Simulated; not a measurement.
# LuVO4 (I4_1/amd): melt, quench and glass, part 3 of 4

What does a liquid and a glass of the formula of LuVO4 (I4_1/amd) look like? Random packing, a short run at 3794 K, a quench and a relaxation.

DFT PBE, scalar-relativistic, plane waves, PAW. The steps go on from the part before.

### 13 Frames from the trajectory

Positions (Å) and forces (eV/Å):

```xyz
24
Lattice="7.268 0.000 0.000 0.000 7.268 0.000 0.000 0.000 7.268" Properties=species:S:1:pos:R:3:forces:R:3 pbc="T T T" time_fs=120.0 T=3209 dE=1.8193
Lu    5.239    3.811    6.847   -2.446   -0.271   -4.361
Lu    6.866    5.089    1.478    1.141    1.102    5.929
Lu    7.174    0.592   -0.017   -3.000    1.832   -0.540
Lu    5.424    1.940    3.523   -0.176   -0.085   -0.479
O     4.987    7.557    6.344   -2.186   -0.968    0.575
O     4.303    5.741    4.556   -1.280    1.373    0.674
O     4.913    3.849    3.142   -0.720    0.394    0.986
O    -0.393    5.145   -0.557    1.654    0.117   -0.432
O     3.374    1.255    4.584   -0.363   -1.477    1.167
O     2.032    3.675    4.926    0.117   -0.703    0.552
O     5.876    2.557    0.828    2.627   -1.630    1.889
O     6.737    7.307    1.902    0.797   -0.342   -2.129
O     2.244    4.547    2.473    2.301    0.921    0.324
O     2.098    6.810    2.467   -0.032    1.777   -1.543
O     6.202    2.518    5.311    0.698   -0.004    0.442
O     4.776    5.131    1.330   -0.869    2.155   -0.480
O     0.168    5.776    3.902    1.866   -3.499    2.417
O     1.864    6.255    5.911    1.446    1.635    1.297
O     4.085    0.625    1.925    3.662    0.482    0.505
O     2.297    1.374    0.085   -1.697   -0.216   -5.773
V     1.028    4.862    5.283   -5.115    2.650   -3.048
V     2.596    1.025    1.631   -1.003   -2.569    8.223
V     3.805    5.515    2.947   -1.410   -5.088   -3.735
V     3.318    0.106    5.881    3.988    2.413   -2.460
24
Lattice="7.268 0.000 0.000 0.000 7.268 0.000 0.000 0.000 7.268" Properties=species:S:1:pos:R:3:forces:R:3 pbc="T T T" time_fs=240.0 T=2535 dE=-3.7115
Lu    5.124    3.906    6.384   -0.061   -2.539    0.339
Lu    6.670    5.100    1.886    0.834   -0.103    0.542
Lu    6.723    0.653   -0.157   -0.103    2.073    0.099
Lu    5.374    1.897    3.366    3.536    0.907    1.675
O     4.850    7.342    6.042   -2.609    0.465    1.484
O     3.363    6.148    4.540   -1.912    0.898    1.563
O     4.380    3.967    3.577    0.955   -1.671    0.718
O    -0.563    5.116   -0.725    0.583    1.062    1.704
O     3.639    1.582    4.314   -3.531   -1.841    1.123
O     1.801    3.927    5.535    0.154   -0.187   -0.123
O     6.244    3.069    1.025   -0.271    0.905   -0.007
O     6.714    7.212    1.831    0.286    0.736   -0.807
O     2.137    4.568    1.777   -1.925   -1.902   -0.568
O     2.879    6.867    2.442   -1.718    4.666   -0.897
O     6.145    2.318    5.566   -0.392    0.395   -0.935
O     4.616    5.658    1.711    0.996   -1.265   -1.865
O    -0.094    5.531    4.017    1.091   -1.459   -0.419
O     1.272    7.070    6.131    0.613   -2.094   -1.634
O     4.400    1.693    1.637   -2.300   -0.977   -1.192
O     2.250    1.413    0.217    0.866    0.002    3.407
V     0.782    5.181    5.444   -0.051    3.259   -0.345
V     2.810    1.279    1.972   -0.386   -2.270   -3.381
V     3.389    5.051    2.680    1.454    2.311    1.591
V     3.102    0.277    5.596    3.890   -1.375   -2.071
24
Lattice="7.268 0.000 0.000 0.000 7.268 0.000 0.000 0.000 7.268" Properties=species:S:1:pos:R:3:forces:R:3 pbc="T T T" time_fs=360.0 T=1588 dE=-6.0663
Lu    5.281    3.553    6.283    0.775   -0.117   -1.254
Lu    6.861    4.934    1.700    0.291    0.494    1.693
Lu    6.800    0.884   -0.010   -1.826    0.562   -0.007
Lu    5.454    1.908    3.207   -0.226   -0.971   -1.256
O     4.381    7.863    6.665    1.197    0.059    2.228
O     3.811    6.286    4.761   -0.264   -1.103   -1.664
O     4.375    4.235    3.614   -0.638   -0.337   -0.928
O    -0.412    4.986   -0.416    0.243    2.466    0.024
O     3.501    1.548    4.639   -0.034    2.437   -2.124
O     2.035    4.582    5.901    0.781   -0.354   -0.154
O     6.341    2.995    0.819   -1.012   -0.712    0.637
O     6.482    7.631    2.097    0.243   -0.075   -0.703
O     1.804    4.605    2.125    1.743    1.000    0.989
O     2.316    7.406    2.763    0.631   -0.884   -0.262
O     6.246    2.073    5.047   -0.200    1.015    2.754
O     4.568    5.844    1.544   -1.450   -1.318    1.735
O    -0.287    4.876    4.312    1.540    0.667   -0.897
O     1.113    7.326    5.642    0.385   -1.579    0.436
O     3.866    2.141    1.665   -0.229   -0.086   -0.235
O     1.429    1.313    0.578    2.082    0.929    0.314
V     0.761    5.497    5.540   -2.484   -0.698   -0.521
V     2.335    1.588    1.975   -1.136    0.017    0.485
V     3.455    5.442    2.824    0.235   -1.184   -0.883
V     3.149    0.302    5.627   -0.646   -0.229   -0.408
24
Lattice="7.268 0.000 0.000 0.000 7.268 0.000 0.000 0.000 7.268" Properties=species:S:1:pos:R:3:forces:R:3 pbc="T T T" time_fs=480.0 T=527 dE=-8.4909
Lu    5.209    3.657    6.414    0.201   -1.242   -0.984
Lu    6.823    5.013    1.937   -0.003    0.883    0.818
Lu    6.779    0.903    0.167   -0.832    0.704   -1.631
Lu    5.468    1.919    3.290   -0.592   -0.325   -0.547
O     4.246    8.122    6.635    2.745    0.787    3.122
O     3.592    6.393    4.520    0.430   -0.750   -0.352
O     4.400    3.921    4.234    0.739   -0.849    0.404
O    -1.005    5.653   -0.514   -1.041   -0.298    1.632
O     2.780    1.721    4.697    0.169   -0.267   -0.517
O     1.310    4.273    6.310   -0.533    0.507    0.168
O     6.156    3.066    1.018   -0.019    0.529    0.403
O     6.485    7.657    2.122    0.277   -0.280    0.535
O     2.142    4.289    2.719   -0.222    0.434   -0.606
O     2.278    7.106    2.258   -0.418    1.628   -0.512
O     6.153    2.015    5.273   -0.119    1.004    1.135
O     4.718    5.461    2.043    0.411   -0.711   -1.035
O    -0.041    5.121    4.145   -0.560    0.101   -0.931
O     1.359    6.985    6.070   -0.287    0.677    0.565
O     3.656    2.261    2.040   -0.366   -1.219   -0.185
O     1.318    1.861    0.603    0.821   -0.028    0.431
V     0.405    5.517    5.748    2.713   -0.976   -1.430
V     2.131    1.492    2.042    1.484   -0.875    0.976
V     3.575    5.005    3.204   -0.754    1.147    1.657
V     3.127    0.383    5.623   -4.246   -0.582   -3.115
```

### 14 Relaxing the quenched cell, volume free

Contents of input.yaml:

```yaml
crystal:
  lattice:
    - [7.2679630866, 0.0, 0.0]
    - [0.0, 7.2679630866, 0.0]
    - [0.0, 0.0, 7.2679630866]
  atoms:
    - { symbol: Lu, position: [0.716693175, 0.5031099548, 0.8825342043] }
    - { symbol: Lu, position: [0.9387975205, 0.6897909856, 0.266544384] }
    - { symbol: Lu, position: [0.9327120709, 0.1242754976, 0.0229305843] }
    - { symbol: Lu, position: [0.7524010465, 0.264072803, 0.4526908929] }
    - { symbol: O, position: [0.5842291733, 0.1175655336, 0.9129679565] }
    - { symbol: O, position: [0.4942551666, 0.8796239031, 0.621905662] }
    - { symbol: O, position: [0.6054341618, 0.5395557854, 0.5825479374] }
    - { symbol: O, position: [0.8617090865, 0.7777887412, 0.9293376149] }
    - { symbol: O, position: [0.3825304633, 0.2367420147, 0.6463271155] }
    - { symbol: O, position: [0.1803046478, 0.5878581821, 0.8681676657] }
    - { symbol: O, position: [0.8470198342, 0.4218394623, 0.1401145241] }
    - { symbol: O, position: [0.8922369815, 0.053584676, 0.2920292651] }
    - { symbol: O, position: [0.2946800302, 0.5901684474, 0.3740831057] }
    - { symbol: O, position: [0.313373071, 0.9777166131, 0.3107021426] }
    - { symbol: O, position: [0.8465647445, 0.2772035857, 0.7255274891] }
    - { symbol: O, position: [0.6492014083, 0.7514324981, 0.2810407954] }
    - { symbol: O, position: [0.9943279646, 0.7045477365, 0.5703157382] }
    - { symbol: O, position: [0.186937951, 0.9610660863, 0.8351555753] }
    - { symbol: O, position: [0.5029789059, 0.3111515516, 0.280715215] }
    - { symbol: O, position: [0.1813318666, 0.2559896804, 0.0829492868] }
    - { symbol: V, position: [0.0557907959, 0.7590403108, 0.7909210406] }
    - { symbol: V, position: [0.2932055949, 0.2052908242, 0.2809455772] }
    - { symbol: V, position: [0.4918647312, 0.6887006593, 0.4408431407] }
    - { symbol: V, position: [0.4302387877, 0.0527312833, 0.7736184881] }
basis:
  ecutwfc: 420
kpoints:
  mp_grid: { grid: [1, 1, 1] }
hamiltonian:
  xc: pbe
scf:
  occupations: { method: gaussian, width: 0.05 }
output:
  forces: true
  stress: true
  eigenvalues: true
relax:
  adjacent_minimum: "off"
  f_tol: 0.05
  max_steps: 45
  cell: { stress_tol: 0.3, fix: [shape] }
```

Command:

```sh
dft run input.yaml --threads 8 --pin off --max-ram 14336MiB --backend cpu --events-out ev --progress --plain --runs-dir out
```

The program printed (excerpt; [...] marks lines left out):

```text
Warning: RAYON_NUM_THREADS=8 ignored (pool sized by the plan → 8); use --threads N
[...]
Pseudopotentials: kind: paw
Pseudopotential: Lu, paw, valence charge 25, recommended cutoff 420 eV (normal), Lu.paw
Pseudopotential: O, paw, valence charge 6, recommended cutoff 420 eV (normal), O.paw
Pseudopotential: V, paw, valence charge 13, recommended cutoff 420 eV (normal), V.paw
Functional definition: PBE
[...]
Crystal: 24 atoms, lattice volume = 383.918 Å³
[...]
relax step   2: F+E_penalty+E_count = -79680.72916747 eV  Δ(F+E_penalty+E_count) = -1.877e0 eV  max|allowed force component| = 2.413e0 eV/Å  Δτ_max = 0.1948 Å  P = -0.017 GPa  Ω = 356.614 Å³  energy of the carried Pulay correction = +9.348e-2 eV  fix = [alpha, beta, gamma, b/a, c/a]  [...]
SCF iter   8: F=—  HF=-79681.457641 eV  |F-HF|=—  |Δ(HF+E_count)|=   3.43e-4  Δρ=2.53e-4  dr2=3.38e-4  ethr=2.68e-7  ⟨swp⟩=2.0  Hψ=253  notcnv=0  defer=20
```

### 15 The log goes on: the quenched cell relaxed, volume free

Output, continued (excerpt; [...] marks lines left out):

```text
SCF iter   9: F=—  HF=-79681.457677 eV  |F-HF|=—  |Δ(HF+E_count)|=   3.64e-5  Δρ=1.08e-4  dr2=5.15e-5  ethr=1.36e-7  ⟨swp⟩=2.0  Hψ=249  notcnv=0  defer=20
[...]
SCF iter  13: F=-79681.457684 eV  HF=-79681.457684 eV  |F-HF|=5.56e-8  |Δ(HF+E_count)|=   2.22e-7  Δρ=1.55e-5  dr2=1.09e-6  ethr=9.68e-10  ⟨swp⟩=11.0  Hψ=1112  notcnv=0
[...]
relax step  33: F+E_penalty+E_count = -79684.95823478 eV  Δ(F+E_penalty+E_count) = +7.123e-2 eV  max|allowed force component| = 2.169e-2 eV/Å  Δτ_max = 0.0000 Å  P = -0.416 GPa  Ω = 344.845 Å³  fix = [alpha, beta, gamma, b/a, c/a]  reactions: b/a +0.319, c/a -1.172 GPa; alpha -2.261, beta [...]
```

### 16 The log goes on: the quenched cell relaxed, volume free

The log, continued:

```text
relax step  34: F+E_penalty+E_count = -79684.96427815 eV  Δ(F+E_penalty+E_count) = -6.043e-3 eV  max|allowed force component| = 1.289e-1 eV/Å  Δτ_max = 0.0365 Å  P = -0.106 GPa  Ω = 342.739 Å³  energy of the carried Pulay correction = +7.300e-3 eV  fix = [alpha, beta, gamma, b/a, c/a]  (12 SCF iters, dr2 threshold 4.33e-7 eV, rejected (line search))
relax step  35: F+E_penalty+E_count = -79684.97059867 eV  Δ(F+E_penalty+E_count) = -1.236e-2 eV  max|allowed force component| = 4.262e-2 eV/Å  Δτ_max = 0.0178 Å  P = +0.107 GPa  Ω = 342.161 Å³  energy of the carried Pulay correction = +9.284e-3 eV  fix = [alpha, beta, gamma, b/a, c/a]  reactions: b/a +0.227, c/a -1.098 GPa; alpha -2.305, beta +1.198, gamma -2.304 GPa/rad  (14 SCF iters, accepted)
iter 1 solved again at ethr=9.94e-7 eV; its pass at ethr=3.10e-3 eV (dr2=2.47e-3 eV) is discarded
SCF iter   1: F=—  HF=-79684.953483 eV  |F-HF|=—  |Δ(HF+E_count)|=         —  Δρ=1.21e-4  dr2=7.87e-6  ethr=9.94e-7  ⟨swp⟩=4.0  Hψ=1213  notcnv=0
eigensolver tolerance schedule: the retry pair's looser diagonalisation over-reported the residual by 312.34 of it (diagonalisation noise at 0.11 of the residual, at the tolerance the schedule requests for it); recorded, not acted on — ethr = c·dr2/N_el stays at c = 1.0e-1
preconditioner: auto → Resta (q_TF=auto, 2.586 Å⁻¹)  ε∞=7.5  [insulator: Δε(μ)=1.920 eV  Ē_g=11.387 eV  σ=0.050 eV  W_gap=1.00  n_scr=92 (ndim 8)  ℏωp=29.0 eV  f_vac=0.149  D(μ)=0.00/eV (n_scr^D=0)  ε∞_Penn≈7.5]
SCF iter   2: F=—  HF=-79684.953317 eV  |F-HF|=—  |Δ(HF+E_count)|=   1.66e-4  Δρ=6.71e-5  dr2=7.30e-6  ethr=3.17e-9  ⟨swp⟩=4.0  Hψ=414  notcnv=0
SCF iter   3: F=—  HF=-79684.953321 eV  |F-HF|=—  |Δ(HF+E_count)|=   4.08e-6  Δρ=4.59e-5  dr2=4.36e-6  ethr=2.95e-9  ⟨swp⟩=3.0  Hψ=286  notcnv=0
SCF iter   4: F=—  HF=-79684.953322 eV  |F-HF|=—  |Δ(HF+E_count)|=   1.29e-6  Δρ=1.26e-5  dr2=1.81e-7  ethr=1.76e-9  ⟨swp⟩=2.0  Hψ=264  notcnv=0
SCF iter   5: F=—  HF=-79684.953322 eV  |F-HF|=—  |Δ(HF+E_count)|=   2.20e-7  Δρ=4.19e-6  dr2=5.50e-8  ethr=7.29e-11  ⟨swp⟩=3.0  Hψ=274  notcnv=0
SCF iter   6: F=-79684.953322 eV  HF=-79684.953322 eV  |F-HF|=3.81e-9  |Δ(HF+E_count)|=   3.80e-9  Δρ=1.55e-6  dr2=7.82e-9  ethr=3.48e-12  ⟨swp⟩=7.0  Hψ=975  notcnv=0
SCF 36 converged in 6 iterations: F = -79684.953322 eV  dr2 = 7.82e-9
relax step  36: F+E_penalty+E_count = -79684.95332226 eV  Δ(F+E_penalty+E_count) = +1.728e-2 eV  max|allowed force component| = 4.247e-2 eV/Å  Δτ_max = 0.0000 Å  P = +0.073 GPa  Ω = 342.161 Å³  fix = [alpha, beta, gamma, b/a, c/a]  reactions: b/a +0.226, c/a -1.098 GPa; alpha -2.307, beta +1.198, gamma -2.305 GPa/rad  stress off target by 7.35e-2 GPa on what of the cell is left free  SCF on the basis re-selected at this cell (its energy is not comparable with the rows above)  (6 SCF iters)
basis re-selected at this cell: Δ(F+E_penalty+E_count) = +1.728e-2 eV, ΔP = -0.034 GPa vs the last step (what re-selecting the basis moved, of the pressure what is left beyond the Pulay correction that the steps carried, after the strain that the cell walked since its last selection, with what the two solves' SCF thresholds leave and, on support functions, any second-order correction that the steps lacked; it is no measure of the basis error at this ecutwfc). This SCF's stress stands 7.35e-2 GPa from its target on what of the cell is left free (relax.cell.stress_tol is 3.00e-1 GPa) and its largest allowed force component is 4.25e-2 eV/Å (relax.f_tol is 5.00e-2 eV/Å): within both
SCF converged after 6 iterations
Free energy (F): -79684.953322 eV
Harris-Foulkes:  -79684.953322 eV  (|F-HF|=3.81e-9)
Internal energy: -79684.953322 eV  (E = F + TS)
E sigma→0 (E₀):  -79684.953322 eV
Fermi energy:    8.162925 eV
--- Per-component energies (eV) ---
  E_band       = -1598.764303
  E_kinetic    = 5811.074974
  E_local      = -42754.284165  (includes V_loc(G=0)·N_el)
  E_nonlocal   = 2871.242995
  E_hartree    = 17798.173758
  E_xc         = -2573.231916
  E_vxc        = -3197.336341  (∫ρ·V_xc dr)
  E_paw        = -36461.998407  (= ΣΔE_a)
  E_vpaw       = 74.158841  (= ΣTr[D̂ρ^β])
  E_aug_tail   = 0.039930  (compensation charges beyond the density's cutoff)
  E_ewald      = -24375.970492
  E_smearing   = -0.000000  (= −TS)
  E_closure    = -0.000000  (closes the sum)
  Σ components = -79684.953322   (vs F -79684.953322, Δ=0.00e0)
--- Forces (eV/Å), atoms counted from 1 ---
  atom   1  Lu     0.00176518     0.02183967    -0.01506173
  atom   2  Lu    -0.00812340    -0.00382623     0.01111667
  atom   3  Lu    -0.00354451     0.00449777    -0.01542423
  atom   4  Lu     0.00966352    -0.02255087     0.01811721
  atom   5  O      0.00133013    -0.01650824     0.00883374
  atom   6  O     -0.00623114     0.01147420     0.00883057
  atom   7  O     -0.01540297     0.01375421    -0.03024132
  atom   8  O     -0.00943958    -0.00717887     0.00049344
  atom   9  O     -0.00839189     0.00321049     0.00345443
  atom  10  O     -0.01038023     0.00194390    -0.00092572
  atom  11  O      0.00934383     0.00328697     0.00780883
  atom  12  O     -0.00156579    -0.00792891    -0.01139144
  atom  13  O     -0.00481477     0.00886299    -0.00518098
  atom  14  O      0.00485035     0.00353056     0.01075018
  atom  15  O      0.00100842    -0.00720448    -0.00997211
  atom  16  O     -0.00965875     0.01315203     0.04247244
  atom  17  O      0.02237474     0.00184395     0.01986749
  atom  18  O      0.01295524    -0.00719320    -0.01347721
  atom  19  O     -0.03350473    -0.01361008    -0.00556613
  atom  20  O      0.01992153     0.00073568     0.01865520
  atom  21  V      0.00264656     0.02172723    -0.01887398
  atom  22  V      0.00280590    -0.00501362    -0.01278277
  atom  23  V      0.01694979    -0.00728186     0.00273317
  atom  24  V      0.00543026    -0.01157498    -0.01422946
  max |Σ_I F_I| component: 1.23e-5 eV/Å
--- Stress (GPa, compression-positive) ---
        0.945176       2.304648      -1.198337
        2.304648       0.299339       2.306572
       -1.198337       2.306572      -1.024134
  P = ⅓ Tr σ = 0.0735 GPa (0.735 kbar)
--- Band table (eV) ---
  k-point 0: bands = ["-57.4561", "-57.3727", "-57.2113", "-57.0616", "-47.1021", "-46.5334", "-46.3151", "-46.2390", "-31.4854", "-31.4198", "-31.3933", "-31.3535", "-31.3479", "-31.2637", "-31.2161", "-31.1379", "-31.1264", "-31.0773", "-31.0220", "-30.9690", "-17.9425", "-17.9052", "-17.7677", "-17.5382", "-17.4586", "-17.3553", "-17.2375", "-17.1893", "-17.1712", "-17.1354", "-16.9568", "-16.9151", "-10.8603", "-10.5164", "-10.3036", "-9.9910", "-9.7921", "-9.6916", "-9.6176", "-9.4390", "-9.3741", "-9.2577", "-9.2404", "-9.1564", "-9.0334", "-8.2690", "-7.8332", "-7.5486", "2.1718", "2.3308", "2.4336", "2.4847", "2.5687", "2.6709", "2.7504", "2.9450", "3.0664", "3.1211", "3.1573", "3.2210", "3.3162", "3.3581", "3.3958", "3.5300", "3.6185", "3.6292", "3.7644", "3.8297", "3.8933", "3.9891", "4.0708", "4.1050", "4.1426", "4.1764", "4.1958", "4.2451", "4.3129", "4.3354", "4.3877", "4.4256", "4.5473", "4.6194", "4.6547", "4.6708", "4.7165", "4.7381", "4.7684", "4.7720", "4.7986", "4.8337", "4.8510", "4.8764", "4.9128", "4.9332", "4.9594", "4.9757", "4.9943", "5.0057", "5.0499", "5.0587", "5.0947", "5.1108", "5.1656", "5.1808", "5.1842", "5.2470", "5.2881", "5.3749", "5.4516", "5.5334", "5.6333", "5.7718", "5.8387", "5.8522", "5.9343", "6.0080", "6.1486", "6.2485", "6.3056", "6.6956", "6.7803", "6.8568", "6.9309", "7.2030", "9.1228", "9.5098", "9.6641", "9.7237", "9.7947", "9.8392", "10.0829", "10.3350", "10.7647", "10.7994", "11.0782", "11.1608", "11.2501", "11.4380", "11.5233", "11.6948", "11.9192", "11.9325", "11.9977", "12.1973", "12.4627", "13.2684", "13.3775", "13.7166", "13.7813"]
--- Relaxed structure (34 steps of the walk, 31 accepted, 2 SCFs on fresh bases) ---
  F+E_penalty+E_count = -79684.95332226 eV   max|allowed force component| = 4.247e-2 eV/Å   (the final SCF, on the basis selected at the relaxed cell)
  cell:  # Å, volume = 342.1607 Å³
    - [6.994285678803054, 3.3399581088175845e-111, 9.659179887258371e-112]
    - [3.3399581088175845e-111, 6.994285678803054, 1.225930889232976e-111]
    - [9.659179887258371e-112, 1.225930889232976e-111, 6.994285678803054]
  atoms:
    - { symbol: Lu, position: [0.6156194928455768, 0.5502645436298529, 0.7877700989837739] }
    - { symbol: Lu, position: [0.9018438437805995, 0.6932271135620457, 0.3202948130042411] }
    - { symbol: Lu, position: [0.9698162906013593, 0.23376465730225815, 0.06931695893666258] }
    - { symbol: Lu, position: [0.8696732494143067, 0.16499134997698375, 0.5200486586051201] }
    - { symbol: O, position: [0.43402098159755476, 0.2889534299675674, 0.8298696152152275] }
    - { symbol: O, position: [0.5508326682833442, 0.9316258509406461, 0.7591616670532265] }
    - { symbol: O, position: [0.595591927225576, 0.6368850796283888, 0.468968779224666] }
    - { symbol: O, position: [0.9329500278904127, 0.6495182954041363, 0.9886751458549716] }
    - { symbol: O, position: [0.21698956839443514, 0.0981565482277646, 0.5357459182106483] }
    - { symbol: O, position: [0.26690467544146296, 0.6346812119343744, 0.7707790200830901] }
    - { symbol: O, position: [0.9157329743626287, 0.38690413353209474, 0.32409488457867536] }
    - { symbol: O, position: [0.8964875585822533, -0.0009109738046004537, 0.2420592024416465] }
    - { symbol: O, position: [0.2109974310128773, 0.6587991004685434, 0.3003678887941585] }
    - { symbol: O, position: [0.4680867911675395, 0.9346262535825097, 0.22950076794140684] }
    - { symbol: O, position: [0.8294528240480328, 0.31907366109153074, 0.791786023562149] }
    - { symbol: O, position: [0.5571072000655655, 0.5861841383573834, 0.08824732239019531] }
    - { symbol: O, position: [0.9350005980447784, 0.7941210599227106, 0.6178620533573931] }
    - { symbol: O, position: [0.15910063532900018, 0.9958643902715045, 0.9013874050289201] }
    - { symbol: O, position: [0.5690501482627881, 0.2373633396099206, 0.4453635911950016] }
    - { symbol: O, position: [0.27302148859521713, 0.2760822525046513, 0.17612561912950472] }
    - { symbol: V, position: [0.07295505403667561, 0.7573111774818873, 0.8214910109598482] }
    - { symbol: V, position: [0.3779325987520048, 0.1405226520932887, 0.3387856019923723] }
    - { symbol: V, position: [0.44534106362482845, 0.6858883104908305, 0.27854885962659703] }
    - { symbol: V, position: [0.3643100883411831, 0.07694923992372613, 0.7586644952305035] }
```

Run time: 82 s. Hardware: 8 threads of Arm Neoverse V1, shared host; peak memory 0.58 GiB.

Relaxation path, one in 2:

| step | energy from step 1 (eV/cell) | largest force component (eV/Å) | pressure (GPa) | volume (Å³) |
| --- | --- | --- | --- | --- |
| 1 | 0.0000 | 4.2460 | -3.81 | 383.92 |
| 3 | -2.6060 | 0.8707 | 0.80 | 348.25 |
| 5 | -3.5399 | 0.5919 | 0.08 | 346.20 |
| 7 | -4.1797 | 0.5484 | -0.33 | 344.40 |
| 9 | -4.7073 | 0.6966 | 0.42 | 338.53 |
| 11 | -5.1003 | 0.4207 | 0.28 | 344.37 |
| 13 | -5.2402 | 0.3179 | 0.08 | 350.05 |
| 15 | -5.2814 | 0.3944 | -0.28 | 352.18 |
| 17 | -5.4687 | 0.3957 | -0.14 | 355.90 |
| 19 | -5.7759 | 0.7227 | 0.30 | 355.41 |
| 21x | -5.5806 | 1.5378 | 0.67 | 350.90 |
| 23 | -6.0053 | 0.2121 | -0.50 | 351.19 |
| 25 | -6.0738 | 0.2220 | -0.27 | 347.03 |
| 27 | -6.1432 | 0.2846 | -0.39 | 344.92 |
| 29x | -6.1627 | 0.2096 | 0.52 | 345.24 |
| 31 | -6.1773 | 0.0539 | -0.01 | 344.77 |
| 33 | -6.1065 | 0.0217 | -0.42 | 344.85 |
| 35 | -6.1189 | 0.0426 | 0.11 | 342.16 |
| 36 | -6.1016 | 0.0425 | 0.07 | 342.16 |

Step 1 is the start. Steps 33, 36 repeat the geometry before on a plane-wave basis chosen anew for that cell, so the energy can jump there without any move; the table keeps such jumps. 3 steps were tried and not accepted (marked x).

| input's cell | before | after | change |
| --- | --- | --- | --- |
| a (Å) | 7.268 | 6.994 | -3.8 % |
| b (Å) | 7.268 | 6.994 | -3.8 % |
| c (Å) | 7.268 | 6.994 | -3.8 % |
| volume (Å³/atom) | 16.00 | 14.26 | -10.9 % |

The atom that moved most is O16, by 1.89 Å, apart from the change of the cell.

[end of part 3 of 4]
